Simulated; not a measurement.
# C6H19N3OTi: the cost of one run

Program: an electronic-structure code, Gaussian basis. Level of theory: the settings change from run to run. These are calculated values, not measurements.

## Step 1: The geometry

An earlier PBE0-D4 in a triple-zeta def2 set relaxation fixed the geometry.

SMILES `C[N](C)[Ti]([OH])([N](C)C)[N](C)C`, 30 atoms, charge 0, spin multiplicity 1.

Atoms are counted from 1 here; the program's logs count them from 0.

Bond lengths: C1–N2 1.442 Å, C1–H12 1.100 Å, C1–H13 1.100 Å, C1–H14 1.094 Å, N2–C3 1.437 Å, N2–Ti4 1.895 Å, C3–H15 1.091 Å, C3–H16 1.101 Å, C3–H17 1.101 Å, Ti4–O5 1.830 Å, Ti4–N6 1.891 Å, Ti4–N9 1.891 Å, O5–H18 0.955 Å, N6–C7 1.442 Å, N6–C8 1.438 Å, C7–H19 1.100 Å, C7–H20 1.100 Å, C7–H21 1.094 Å and more. Angles: N2–C1–H12 111.5°, N2–C1–H13 111.7°, N2–C1–H14 110.9°, H12–C1–H13 107.4°, H12–C1–H14 107.7°, H13–C1–H14 107.5°, C1–N2–C3 112.9°, C1–N2–Ti4 118.3°, C3–N2–Ti4 128.8°, N2–C3–H15 110.5°, N2–C3–H16 111.5°, N2–C3–H17 111.7°, H15–C3–H16 107.9°, H15–C3–H17 108.2°, H16–C3–H17 106.9°, N2–Ti4–O5 111.7°, N2–Ti4–N6 107.5°, N2–Ti4–N9 106.8° and more.

Coordinates:

```xyz
30
charge 0, multiplicity 1
C    -1.1982    1.9696   -1.8531
N    -1.2238    0.8976   -0.8886
C    -2.5117    0.7286   -0.2738
Ti    0.3656   -0.0949   -0.6067
O     1.2938   -0.3406   -2.1651
N     1.4048    0.8457    0.6626
C     2.8064    0.5243    0.7701
C     1.0125    1.9277    1.5239
N    -0.1412   -1.7093    0.2367
C    -0.9114   -2.6206   -0.5735
C     0.1290   -2.2177    1.5527
H    -1.4282    2.9388   -1.3855
H    -1.9319    1.8098   -2.6575
H    -0.2121    2.0505   -2.3193
H    -2.4926   -0.1033    0.4319
H    -2.8177    1.6319    0.2764
H    -3.2955    0.5284   -1.0207
H     1.5369   -1.0551   -2.7498
H     3.0671    0.1933    1.7867
H     3.4414    1.3906    0.5325
H     3.0758   -0.2799    0.0797
H    -0.0474    2.1515    1.3962
H     1.5846    2.8435    1.3098
H     1.1845    1.6810    2.5827
H    -1.1107   -2.1922   -1.5621
H    -1.8865   -2.8448   -0.1152
H    -0.3900   -3.5775   -0.7250
H     0.7152   -1.4965    2.1229
H     0.6879   -3.1652    1.5160
H    -0.8018   -2.4154    2.1062
```

## Step 2: BLYP/6-31G*

Options: charge +1, multiplicity 2, restricted open-shell orbitals, a grid of angular degree 11.

in.yaml reads:

```yaml
crystal:
  periodic: [false, false, false]
  atoms:
    - {symbol: C, position_ang: [-1.198163, 1.969595, -1.853085]}
    - {symbol: N, position_ang: [-1.223819, 0.897605, -0.888587]}
    - {symbol: C, position_ang: [-2.511708, 0.728642, -0.273784]}
    - {symbol: Ti, position_ang: [0.365632, -0.094932, -0.606650]}
    - {symbol: O, position_ang: [1.293786, -0.340618, -2.165068]}
    - {symbol: N, position_ang: [1.404806, 0.845697, 0.662591]}
    - {symbol: C, position_ang: [2.806435, 0.524284, 0.770079]}
    - {symbol: C, position_ang: [1.012458, 1.927721, 1.523896]}
    - {symbol: N, position_ang: [-0.141197, -1.709275, 0.236699]}
    - {symbol: C, position_ang: [-0.911449, -2.620583, -0.573502]}
    - {symbol: C, position_ang: [0.128979, -2.217703, 1.552668]}
    - {symbol: H, position_ang: [-1.428221, 2.938757, -1.385485]}
    - {symbol: H, position_ang: [-1.931919, 1.809767, -2.657456]}
    - {symbol: H, position_ang: [-0.212147, 2.050501, -2.319268]}
    - {symbol: H, position_ang: [-2.492648, -0.103333, 0.431945]}
    - {symbol: H, position_ang: [-2.817699, 1.631919, 0.276411]}
    - {symbol: H, position_ang: [-3.295518, 0.528355, -1.020710]}
    - {symbol: H, position_ang: [1.536940, -1.055077, -2.749769]}
    - {symbol: H, position_ang: [3.067112, 0.193264, 1.786677]}
    - {symbol: H, position_ang: [3.441432, 1.390644, 0.532538]}
    - {symbol: H, position_ang: [3.075751, -0.279898, 0.079705]}
    - {symbol: H, position_ang: [-0.047375, 2.151481, 1.396235]}
    - {symbol: H, position_ang: [1.584576, 2.843469, 1.309807]}
    - {symbol: H, position_ang: [1.184518, 1.681017, 2.582685]}
    - {symbol: H, position_ang: [-1.110741, -2.192199, -1.562059]}
    - {symbol: H, position_ang: [-1.886470, -2.844796, -0.115229]}
    - {symbol: H, position_ang: [-0.390029, -3.577533, -0.724983]}
    - {symbol: H, position_ang: [0.715221, -1.496547, 2.122934]}
    - {symbol: H, position_ang: [0.687899, -3.165237, 1.515996]}
    - {symbol: H, position_ang: [-0.801840, -2.415385, 2.106172]}
basis:
  gaussian: {orbitals: "6-31G*", final_grid: {core_spheres: 5, valence_spheres: 4, degree: 11}}
total_charge: 1
magnetization: {spin_polarized: false, initial_magnetization: 1}
hamiltonian: {xc: {name: BLYP}}
output: {forces: true}
```

Started as:

```console
> dft run in.yaml --threads 11 --pin off --events-out ev --progress --plain --max-ram 174080MiB --backend cpu
```

What time and memory should one allow on 11 threads of AMD EPYC 7R13, shared host?

About 13 s, with a peak of 0.64 GiB.
